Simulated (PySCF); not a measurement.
**CH10Si3: core binding energies at several levels of theory**

Aim: compute the core binding energies of CH10Si3 (`C[SiH]([SiH3])[SiH3]`) at several levels, and see how far they spread and what each costs.

Computed with PySCF 2.14.0, with density-fitted response routines of our own, on a single molecule in the gas phase. Atoms are numbered from 0 throughout.

## Step 1: Starting geometry

14 atoms, charge 0, multiplicity 1; geometry from: GFN2-xTB. The atoms were then displaced at random by about 0.01 Å, so the start is not that level's minimum.

Bonds of the start (Å): C0–Si1 1.89, Si1–Si2 2.34, Si1–Si3 2.35, C0–H4 1.12, C0–H5 1.08, C0–H6 1.08, Si1–H7 1.48, Si2–H8 1.45, Si2–H9 1.45, Si2–H10 1.47, Si3–H11 1.47, Si3–H12 1.42, Si3–H13 1.45.

## Step 2: Geometry optimisation at PBE0-D3(BJ)/def2-SVP

Job settings and geometry (Å):

```
{"job": {"xc": "PBE0", "basis": "def2-SVP", "d3": "d3bj", "grid": 1, "shake": 0.01, "kind": "geom"}, "charge": 0, "multiplicity": 1}
C      0.132650     1.742630    -0.818290
Si    -0.086840     0.265410     0.345370
Si    -2.001520    -0.919070    -0.277150
Si     1.949820    -0.913030     0.369600
H     -0.779720     2.385990    -0.829260
H      0.948250     2.399700    -0.537570
H      0.290530     1.444790    -1.846850
H     -0.286450     0.876230     1.678560
H     -3.219940    -0.124300    -0.262210
H     -1.861260    -1.485220    -1.605800
H     -2.232240    -2.049440     0.641550
H      1.857230    -2.045910     1.308350
H      3.059850    -0.115560     0.755310
H      2.222470    -1.477310    -0.934340
```

Started as:

```
> OMP_NUM_THREADS=1 python probes_run.py task.json out
```

One launch serves the whole session: the jobs run in the order shown.

Log:

```text
step   0  E = -911.86999569  max force = 0.029351
step   1  E = -911.87789924  max force = 0.005168
step   2  E = -911.87835418  max force = 0.001758
step   3  E = -911.87843959  max force = 0.000271
step   4  E = -911.87845069  max force = 0.000502
step   5  E = -911.87846283  max force = 0.000553
step   6  E = -911.87846606  max force = 0.000247
optimisation converged
```

Run time: 37 s. Hardware: 1 thread of Arm Neoverse V1, shared host; peak memory 0.51 GiB.

The steps of the relaxation:

| step | energy from step 0 (eV) | largest force component (eV/Å) |
| --- | --- | --- |
| 0 | 0.0000 | 1.5093 |
| 1 | -0.2151 | 0.2657 |
| 2 | -0.2274 | 0.0904 |
| 3 | -0.2298 | 0.0139 |
| 4 | -0.2301 | 0.0258 |
| 5 | -0.2304 | 0.0284 |
| 6 | -0.2305 | 0.0127 |

Close pairs (by a distance rule), those that changed most:

| bond | before (Å) | after (Å) | change (Å) |
| --- | --- | --- | --- |
| Si3–H12 | 1.420 | 1.497 | +0.077 |
| Si3–H13 | 1.447 | 1.498 | +0.051 |
| Si2–H9 | 1.451 | 1.498 | +0.047 |
| Si2–H8 | 1.455 | 1.497 | +0.042 |
| Si3–H11 | 1.474 | 1.496 | +0.022 |
| Si2–H10 | 1.475 | 1.496 | +0.021 |
| Si1–H7 | 1.480 | 1.500 | +0.020 |
| C0–H6 | 1.082 | 1.101 | +0.018 |

The next job starts from the end point, and lists it.

| at the end point | value |
| --- | --- |
| point group (found at 0.08 Å tolerance) | Cs |
| rotational constants (GHz, main isotopes) | 3.450, 1.947, 1.388 |
| dipole moment (D) | 1.00 |

## Step 3: X-ray photoelectron lines: SCAN, X2C

Job settings and geometry (Å):

```
{"job": {"kind": "xps"}, "charge": 0, "multiplicity": 1}
C      0.089817     1.824567    -0.864819
Si    -0.080865     0.386087     0.350991
Si    -1.901977    -0.979160    -0.219175
Si     1.857622    -0.937257     0.352312
H     -0.821169     2.442140    -0.873880
H      0.940190     2.467550    -0.590824
H      0.259251     1.445846    -1.884406
H     -0.297740     0.902904     1.742483
H     -3.182357    -0.202964    -0.217059
H     -1.699447    -1.543644    -1.591394
H     -2.030043    -2.116042     0.744697
H      1.718988    -2.068827     1.321166
H      3.064831    -0.133037     0.724253
H      2.079087    -1.509675    -1.013680
```

With the program's defaults for keys left out, this is: delta-SCF UKS SCAN, pcX-2 on the ionised atom, pcseg-1 elsewhere, spin-free X2C.

Log:

```text
ground state, core basis on atom 0 (C), 149 functions
  cycle   1  E = -914.16705064  |g| = 3.88e-01
  cycle   2  E = -914.12783261  |g| = 5.36e-01
  cycle   3  E = -914.20609912  |g| = 4.59e-02
  cycle   4  E = -914.20678813  |g| = 1.58e-02
  cycle   5  E = -914.20689768  |g| = 3.39e-03
  cycle   6  E = -914.20690305  |g| = 1.26e-03
  cycle   7  E = -914.20690196  |g| = 3.50e-04
  E(ground) = -914.30327969 Eh
hole in C 1s of atom 0
  cycle   1  E = -902.96531998  |g| = 1.50e+00
  cycle   2  E = -902.34302435  |g| = 1.76e+00
  cycle   3  E = -903.49719534  |g| = 3.13e-01
  cycle   4  E = -903.53710610  |g| = 8.20e-02
  cycle   5  E = -903.54110925  |g| = 2.60e-02
  cycle   6  E = -903.54156322  |g| = 5.78e-03
  cycle   7  E = -903.54159235  |g| = 2.73e-03
  cycle   8  E = -903.54159797  |g| = 8.65e-04
  cycle   9  E = -903.54159863  |g| = 3.69e-04
  E(ion) = -903.63684901 Eh   <S^2> = 0.7677   hole on atom = 1.000   binding energy = 290.248 eV
ground state, core basis on atom 1 (Si), 160 functions
  cycle   1  E = -914.30024882  |g| = 2.86e-01
  cycle   2  E = -914.30026490  |g| = 3.12e-02
  cycle   3  E = -914.30016663  |g| = 2.98e-02
  cycle   4  E = -914.30037392  |g| = 7.85e-03
  cycle   5  E = -914.30039258  |g| = 3.83e-04
  E(ground) = -914.35454520 Eh
hole in Si 1s of atom 1
  cycle   1  E = -845.38032449  |g| = 4.35e+00
  cycle   2  E = -845.34279070  |g| = 2.20e+00
  cycle   3  E = -845.94771302  |g| = 8.35e-01
  cycle   4  E = -846.40562527  |g| = 2.85e-01
  cycle   5  E = -846.46270461  |g| = 3.47e-02
  cycle   6  E = -846.46288307  |g| = 2.31e-02
  cycle   7  E = -846.46318609  |g| = 9.76e-03
  cycle   8  E = -846.46324196  |g| = 2.25e-03
  cycle   9  E = -846.46324529  |g| = 4.58e-04
  E(ion) = -846.52540425 Eh   <S^2> = 0.7527   hole on atom = 1.000   binding energy = 1845.725 eV
hole in Si 2p of atom 1
  cycle   1  E = -910.03948226  |g| = 1.24e+00
  cycle   2  E = -909.76434811  |g| = 1.21e+00
  cycle   3  E = -910.33142987  |g| = 2.61e-01
  cycle   4  E = -910.38066112  |g| = 7.65e-02
  cycle   5  E = -910.38469859  |g| = 1.53e-02
  cycle   6  E = -910.38479855  |g| = 8.90e-03
  cycle   7  E = -910.38484599  |g| = 8.65e-04
  cycle   8  E = -910.38484578  |g| = 4.22e-04
  E(ion) = -910.45019983 Eh   <S^2> = 0.7522   hole on atom = 1.002   binding energy = 106.243 eV
  2p3/2 = 106.042 eV   2p1/2 = 106.665 eV
ground state, core basis on atom 2 (Si), 160 functions
  cycle   1  E = -914.29858314  |g| = 2.87e-01
  cycle   2  E = -914.29865557  |g| = 3.32e-02
  cycle   3  E = -914.29863926  |g| = 2.45e-02
  cycle   4  E = -914.29878802  |g| = 5.33e-03
  cycle   5  E = -914.29879904  |g| = 4.81e-04
  E(ground) = -914.35327157 Eh
hole in Si 1s of atom 2
  cycle   1  E = -845.37917777  |g| = 4.35e+00
  cycle   2  E = -845.44254388  |g| = 2.12e+00
  cycle   3  E = -846.05946830  |g| = 7.30e-01
  cycle   4  E = -846.39652428  |g| = 2.72e-01
  cycle   5  E = -846.44678816  |g| = 8.18e-02
  cycle   6  E = -846.44985201  |g| = 3.54e-02
  cycle   7  E = -846.45053254  |g| = 9.17e-03
  cycle   8  E = -846.45059291  |g| = 2.51e-03
  cycle   9  E = -846.45059803  |g| = 4.41e-04
  E(ion) = -846.51265991 Eh   <S^2> = 0.7525   hole on atom = 1.000   binding energy = 1846.037 eV
hole in Si 2p of atom 2
  cycle   1  E = -910.03699398  |g| = 1.23e+00
  cycle   2  E = -909.86920311  |g| = 1.10e+00
  cycle   3  E = -910.32653694  |g| = 2.40e-01
  cycle   4  E = -910.36703115  |g| = 9.34e-02
  cycle   5  E = -910.37221368  |g| = 3.49e-02
  cycle   6  E = -910.37292757  |g| = 7.95e-03
  cycle   7  E = -910.37296516  |g| = 2.55e-03
  cycle   8  E = -910.37297009  |g| = 4.68e-04
  E(ion) = -910.43842407 Eh   <S^2> = 0.7529   hole on atom = 1.002   binding energy = 106.528 eV
  2p3/2 = 106.328 eV   2p1/2 = 106.952 eV
```

Run time: 29 s. Hardware: 1 thread of Arm Neoverse V1, shared host; peak memory 0.6 GiB.

The holes in one table. −ε is the ground-state orbital energy:

| hole | stands for | environment | ΔSCF (eV; 2p as the shell's mean) | −ε (eV) | ⟨S²⟩ |
| --- | --- | --- | --- | --- | --- |
| C1s on C0 | C0 | methyl carbon bonded to Si | 290.25 | 273.5 | 0.768 |
| Si1s on Si1 | Si1 | silicon bonded to C, 2 Si, H | 1845.72 | 1793.2 | 0.753 |
| Si2p on Si1 | Si1 | silicon bonded to C, 2 Si, H | 106.25 | 96.0 | 0.752 |
| Si1s on Si2 | Si2, Si3 | silicon bonded to Si, 3 H | 1846.04 | 1793.2 | 0.753 |
| Si2p on Si2 | Si2, Si3 | silicon bonded to Si, 3 H | 106.54 | 96.0 | 0.753 |

Each hole run stands for the others of its class of like atoms.

With the spin-orbit splitting: Si1 2p3/2 106.04, 2p1/2 106.67 eV; Si2 2p3/2 106.33, 2p1/2 106.95 eV. The table gives each 2p level as the mean over the whole 2p shell (two parts 2p3/2, one part 2p1/2), which differs a little from the single hole in the log.

## Step 4: Core holes by ΔSCF: B3LYP, X2C

Same as in step 3 but for these lines:

```diff
@@ -1,2 +1,2 @@
-{"job": {"kind": "xps"}, "charge": 0, "multiplicity": 1}
+{"job": {"kind": "xps", "xc": "B3LYP"}, "charge": 0, "multiplicity": 1}
 C      0.089817     1.824567    -0.864819
```

Method: delta-SCF UKS B3LYP, pcX-2 on the ionised atom, pcseg-1 elsewhere, spin-free X2C.

Log:

```text
ground state, core basis on atom 0 (C), 149 functions
  cycle   1  E = -914.28108628  |g| = 3.44e-01
  cycle   2  E = -914.26273537  |g| = 4.27e-01
  cycle   3  E = -914.31153945  |g| = 2.95e-02
  cycle   4  E = -914.31181483  |g| = 9.92e-03
  cycle   5  E = -914.31185489  |g| = 1.85e-03
  cycle   6  E = -914.31185723  |g| = 4.80e-04
  E(ground) = -914.31201753 Eh
hole in C 1s of atom 0
  cycle   1  E = -903.07476234  |g| = 1.51e+00
  cycle   2  E = -902.58992435  |g| = 1.70e+00
  cycle   3  E = -903.61575763  |g| = 2.50e-01
  cycle   4  E = -903.64203008  |g| = 4.56e-02
  cycle   5  E = -903.64325220  |g| = 1.09e-02
  cycle   6  E = -903.64334523  |g| = 2.30e-03
  cycle   7  E = -903.64335045  |g| = 1.04e-03
  cycle   8  E = -903.64335232  |g| = 4.21e-04
  E(ion) = -903.64350612 Eh   <S^2> = 0.7599   hole on atom = 1.000   binding energy = 290.305 eV
ground state, core basis on atom 1 (Si), 160 functions
  cycle   1  E = -914.37674835  |g| = 1.62e-01
  cycle   2  E = -914.37681447  |g| = 2.95e-02
  cycle   3  E = -914.37683778  |g| = 1.73e-02
  cycle   4  E = -914.37688393  |g| = 2.74e-03
  cycle   5  E = -914.37688723  |g| = 1.92e-04
  E(ground) = -914.37674058 Eh
hole in Si 1s of atom 1
  cycle   1  E = -845.49587726  |g| = 4.39e+00
  cycle   2  E = -845.68146020  |g| = 2.09e+00
  cycle   3  E = -846.30013500  |g| = 6.83e-01
  cycle   4  E = -846.56228149  |g| = 2.36e-01
  cycle   5  E = -846.59973548  |g| = 2.17e-02
  cycle   6  E = -846.59979858  |g| = 1.77e-02
  cycle   7  E = -846.59997845  |g| = 1.51e-03
  cycle   8  E = -846.59997906  |g| = 4.37e-04
  E(ion) = -846.59988894 Eh   <S^2> = 0.7519   hole on atom = 1.000   binding energy = 1844.302 eV
hole in Si 2p of atom 1
  cycle   1  E = -910.12428540  |g| = 1.23e+00
  cycle   2  E = -910.01384481  |g| = 1.10e+00
  cycle   3  E = -910.45052469  |g| = 1.82e-01
  cycle   4  E = -910.47324566  |g| = 5.77e-02
  cycle   5  E = -910.47535631  |g| = 1.44e-02
  cycle   6  E = -910.47547547  |g| = 1.56e-03
  cycle   7  E = -910.47547671  |g| = 5.62e-04
  cycle   8  E = -910.47547415  |g| = 1.86e-04
  E(ion) = -910.47539620 Eh   <S^2> = 0.7523   hole on atom = 1.002   binding energy = 106.161 eV
  2p3/2 = 105.967 eV   2p1/2 = 106.586 eV
ground state, core basis on atom 2 (Si), 160 functions
  cycle   1  E = -914.37601495  |g| = 1.63e-01
  cycle   2  E = -914.37610041  |g| = 3.09e-02
  cycle   3  E = -914.37614200  |g| = 1.68e-02
  cycle   4  E = -914.37618759  |g| = 2.69e-03
  cycle   5  E = -914.37619103  |g| = 3.63e-04
  E(ground) = -914.37616817 Eh
hole in Si 1s of atom 2
  cycle   1  E = -845.49500450  |g| = 4.39e+00
  cycle   2  E = -845.81794219  |g| = 2.00e+00
  cycle   3  E = -846.39708229  |g| = 5.61e-01
  cycle   4  E = -846.55804965  |g| = 2.03e-01
  cycle   5  E = -846.58496679  |g| = 5.01e-02
  cycle   6  E = -846.58621707  |g| = 1.35e-02
  cycle   7  E = -846.58631876  |g| = 3.00e-03
  cycle   8  E = -846.58632520  |g| = 3.15e-04
  E(ion) = -846.58633682 Eh   <S^2> = 0.7519   hole on atom = 1.000   binding energy = 1844.655 eV
hole in Si 2p of atom 2
  cycle   1  E = -910.12276448  |g| = 1.22e+00
  cycle   2  E = -910.11341652  |g| = 9.90e-01
  cycle   3  E = -910.44590062  |g| = 1.51e-01
  cycle   4  E = -910.46035405  |g| = 6.61e-02
  cycle   5  E = -910.46289455  |g| = 2.23e-02
  cycle   6  E = -910.46317403  |g| = 2.97e-03
  cycle   7  E = -910.46317852  |g| = 6.57e-04
  cycle   8  E = -910.46317885  |g| = 2.12e-04
  E(ion) = -910.46317007 Eh   <S^2> = 0.7527   hole on atom = 1.002   binding energy = 106.478 eV
  2p3/2 = 106.274 eV   2p1/2 = 106.893 eV
```

Wall time 38 s (1 thread of Arm Neoverse V1, shared host); peak memory 0.7 GiB.

The holes in one table. −ε is the ground-state orbital energy:

| hole | stands for | environment | ΔSCF (eV; 2p as the shell's mean) | −ε (eV) | ⟨S²⟩ |
| --- | --- | --- | --- | --- | --- |
| C1s on C0 | C0 | methyl carbon bonded to Si | 290.30 | 276.9 | 0.760 |
| Si1s on Si1 | Si1 | silicon bonded to C, 2 Si, H | 1844.30 | 1802.7 | 0.752 |
| Si2p on Si1 | Si1 | silicon bonded to C, 2 Si, H | 106.17 | 98.6 | 0.752 |
| Si1s on Si2 | Si2, Si3 | silicon bonded to Si, 3 H | 1844.66 | 1802.7 | 0.752 |
| Si2p on Si2 | Si2, Si3 | silicon bonded to Si, 3 H | 106.48 | 98.6 | 0.753 |

Each hole run stands for the others of its class of like atoms.

With the spin-orbit splitting: Si1 2p3/2 105.97, 2p1/2 106.59 eV; Si2 2p3/2 106.27, 2p1/2 106.89 eV. The table gives each 2p level as the mean over the whole 2p shell (two parts 2p3/2, one part 2p1/2), which differs a little from the single hole in the log.

## Step 5: Core-electron binding energies: PBE0, X2C

Same as in step 4 but for these lines:

```diff
@@ -1,2 +1,2 @@
-{"job": {"kind": "xps", "xc": "B3LYP"}, "charge": 0, "multiplicity": 1}
+{"job": {"kind": "xps", "xc": "PBE0"}, "charge": 0, "multiplicity": 1}
 C      0.089817     1.824567    -0.864819
```

With the program's defaults for keys left out, this is: delta-SCF UKS PBE0, pcX-2 on the ionised atom, pcseg-1 elsewhere, spin-free X2C.

Log:

```text
ground state, core basis on atom 0 (C), 149 functions
  cycle   1  E = -913.78994284  |g| = 2.91e-01
  cycle   2  E = -913.78252003  |g| = 3.33e-01
  cycle   3  E = -913.81204096  |g| = 2.23e-02
  cycle   4  E = -913.81219841  |g| = 7.18e-03
  cycle   5  E = -913.81221858  |g| = 1.20e-03
  cycle   6  E = -913.81222111  |g| = 3.63e-04
  E(ground) = -913.81246934 Eh
hole in C 1s of atom 0
  cycle   1  E = -902.59443477  |g| = 1.51e+00
  cycle   2  E = -902.24254392  |g| = 1.58e+00
  cycle   3  E = -903.13769348  |g| = 2.39e-01
  cycle   4  E = -903.16202628  |g| = 4.03e-02
  cycle   5  E = -903.16298957  |g| = 9.40e-03
  cycle   6  E = -903.16305774  |g| = 2.31e-03
  cycle   7  E = -903.16306337  |g| = 1.07e-03
  cycle   8  E = -903.16306618  |g| = 4.36e-04
  E(ion) = -903.16328859 Eh   <S^2> = 0.7631   hole on atom = 1.000   binding energy = 289.779 eV
ground state, core basis on atom 1 (Si), 160 functions
  cycle   1  E = -913.87728368  |g| = 2.07e-01
  cycle   2  E = -913.87731642  |g| = 2.19e-02
  cycle   3  E = -913.87731960  |g| = 1.69e-02
  cycle   4  E = -913.87737506  |g| = 2.89e-03
  cycle   5  E = -913.87737658  |g| = 3.80e-04
  E(ground) = -913.87730234 Eh
hole in Si 1s of atom 1
  cycle   1  E = -845.02472217  |g| = 4.39e+00
  cycle   2  E = -845.34504741  |g| = 1.95e+00
  cycle   3  E = -845.90021845  |g| = 6.00e-01
  cycle   4  E = -846.10190785  |g| = 1.96e-01
  cycle   5  E = -846.12784487  |g| = 1.74e-02
  cycle   6  E = -846.12790671  |g| = 1.31e-02
  cycle   7  E = -846.12800439  |g| = 1.12e-03
  cycle   8  E = -846.12800639  |g| = 3.68e-04
  E(ion) = -846.12796108 Eh   <S^2> = 0.7520   hole on atom = 1.000   binding energy = 1843.553 eV
hole in Si 2p of atom 1
  cycle   1  E = -909.63553532  |g| = 1.23e+00
  cycle   2  E = -909.59362451  |g| = 1.01e+00
  cycle   3  E = -909.96501344  |g| = 1.65e-01
  cycle   4  E = -909.98388277  |g| = 4.89e-02
  cycle   5  E = -909.98540700  |g| = 1.17e-02
  cycle   6  E = -909.98548423  |g| = 1.52e-03
  cycle   7  E = -909.98548591  |g| = 5.53e-04
  cycle   8  E = -909.98548619  |g| = 2.21e-04
  E(ion) = -909.98545154 Eh   <S^2> = 0.7528   hole on atom = 1.002   binding energy = 105.903 eV
  2p3/2 = 105.710 eV   2p1/2 = 106.326 eV
ground state, core basis on atom 2 (Si), 160 functions
  cycle   1  E = -913.87605536  |g| = 2.07e-01
  cycle   2  E = -913.87610682  |g| = 1.98e-02
  cycle   3  E = -913.87612080  |g| = 1.19e-02
  cycle   4  E = -913.87613996  |g| = 1.66e-03
  cycle   5  E = -913.87614088  |g| = 2.72e-04
  E(ground) = -913.87618154 Eh
hole in Si 1s of atom 2
  cycle   1  E = -845.02522184  |g| = 4.38e+00
  cycle   2  E = -845.47688093  |g| = 1.87e+00
  cycle   3  E = -845.98259634  |g| = 4.79e-01
  cycle   4  E = -846.09760901  |g| = 1.65e-01
  cycle   5  E = -846.11551971  |g| = 3.71e-02
  cycle   6  E = -846.11621336  |g| = 9.34e-03
  cycle   7  E = -846.11626351  |g| = 2.12e-03
  cycle   8  E = -846.11626635  |g| = 2.88e-04
  E(ion) = -846.11632871 Eh   <S^2> = 0.7520   hole on atom = 1.000   binding energy = 1843.840 eV
hole in Si 2p of atom 2
  cycle   1  E = -909.63478357  |g| = 1.22e+00
  cycle   2  E = -909.68554288  |g| = 9.06e-01
  cycle   3  E = -909.96073942  |g| = 1.32e-01
  cycle   4  E = -909.97179224  |g| = 5.56e-02
  cycle   5  E = -909.97362470  |g| = 1.75e-02
  cycle   6  E = -909.97379493  |g| = 2.38e-03
  cycle   7  E = -909.97379852  |g| = 6.93e-04
  cycle   8  E = -909.97379876  |g| = 2.33e-04
  E(ion) = -909.97389334 Eh   <S^2> = 0.7533   hole on atom = 1.002   binding energy = 106.187 eV
  2p3/2 = 105.980 eV   2p1/2 = 106.596 eV
```

Run time: 38 s. Hardware: 1 thread of Arm Neoverse V1, shared host; peak memory 0.7 GiB.

Binding energies by hole, beside the orbital energy of the ground state; the difference holds orbital relaxation and, for a density functional, its self-interaction error:

| hole | stands for | environment | ΔSCF (eV; 2p as the shell's mean) | −ε (eV) | ⟨S²⟩ |
| --- | --- | --- | --- | --- | --- |
| C1s on C0 | C0 | methyl carbon bonded to Si | 289.78 | 278.3 | 0.763 |
| Si1s on Si1 | Si1 | silicon bonded to C, 2 Si, H | 1843.55 | 1806.5 | 0.752 |
| Si2p on Si1 | Si1 | silicon bonded to C, 2 Si, H | 105.92 | 99.4 | 0.753 |
| Si1s on Si2 | Si2, Si3 | silicon bonded to Si, 3 H | 1843.84 | 1806.5 | 0.752 |
| Si2p on Si2 | Si2, Si3 | silicon bonded to Si, 3 H | 106.19 | 99.4 | 0.753 |

Each hole run stands for the others of its class of like atoms.

With the spin-orbit splitting: Si1 2p3/2 105.71, 2p1/2 106.33 eV; Si2 2p3/2 105.98, 2p1/2 106.60 eV. The table gives each 2p level as the mean over the whole 2p shell (two parts 2p3/2, one part 2p1/2), which differs a little from the single hole in the log.

[end of part 1 of 3]
